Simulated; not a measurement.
# CuTlO2: a single-point run

Wanted: a converged single-point run for CuTlO2, and a check of what comes out. The structure is shown as the input types it. The cell is built on a prototype (ordering on zincblende) and needn't be the phase found in nature.

Program: an electronic-structure code. Level of theory: density functional or hybrid calculation with the settings of its input, plane waves (as first typed). These are calculated values, not measurements.

### 1 The structure to begin with

Symmetry: R3m, No. 160, trigonal system. Conventional cell: a = 3.441 Å, b = 3.441 Å, c = 16.994 Å, α = 90.00°, β = 90.00°, γ = 120.00°. Cu (site symmetry 3m) has 4 O at 2.02 to 2.07 Å as nearest neighbours. Around Tl (site symmetry 3m) lie 4 O at 2.23 to 2.25 Å. Around O (site symmetry 3m) lie 3 Cu at 2.02 Å and 1 Tl at 2.25 Å. O (site symmetry 3m) has 1 Cu at 2.07 Å and 3 Tl at 2.23 Å as nearest neighbours.

Structure file:

```
CELL_PARAMETERS angstrom
1.72049 0.99333 5.66452
-1.72049 0.99333 5.66452
0.00000 -1.98665 5.66452
ATOMIC_POSITIONS crystal
Cu 0.00799 0.00799 0.00799
Tl 0.49392 0.49392 0.49392
O 0.36181 0.36181 0.36181
O 0.88628 0.88628 0.88628
```

### 2 The calculation

Input file input.yaml:

```yaml
crystal:
  lattice:
    - [1.7204907503, 0.9933257978, 5.6645198955]
    - [-1.7204907503, 0.9933257978, 5.6645198955]
    - [0.0, -1.9866515956, 5.6645198955]
  atoms:
    - { symbol: Cu, position: [1.0079880049, 0.0079880049, 0.0079880049] }
    - { symbol: Tl, position: [0.4939230893, 0.4939230893, 0.4939230893] }
    - { symbol: O, position: [0.3618097096, 0.3618097096, 0.3618097096] }
    - { symbol: O, position: [0.8862791962, 0.8862791962, 0.8862791962] }
kpoints:
  mp_grid: { grid: [6, 6, 6] }
hamiltonian:
  xc: r2scan
scf:
  occupations: { method: fermi_dirac, width: 0.02 }
  n_extra_bands: 5
  convergence: { dr2_threshold: 0.01 }
  max_iter: 94
output:
  forces: true
  stress: true
  eigenvalues: true
```

Launch:

```
$ dft run input.yaml --threads 4 --pin off --max-ram 3686MiB --backend cpu --events-out ev --progress --plain --runs-dir out
```

Q: Will this input give a usable result? If not, why, and what should change?

The program finished normally, with warnings (force scf threshold loose, published levels not confirmed, stress scf threshold loose). Its log warns: «scf.convergence.dr2_threshold = 1e-2 eV is looser than this run's default, which is 1e-7 eV or tighter. The error in the forces grows as the threshold's square root ...»

Look at the input: scf.convergence.dr2_threshold is 0.01. With so loose a criterion, "converged" says little: forces and stress carry the leftover error to first order.

The test: delete scf.convergence.dr2_threshold (the default then holds).

Of two timed runs behind this (inputs of 4 atoms), the shorter took 7 s of wall time and the longer 8 s, on 4 threads of Arm Neoverse N1. For example: r2SCAN single point, 8 s. The hosts were shared with other jobs. The program was a development build.
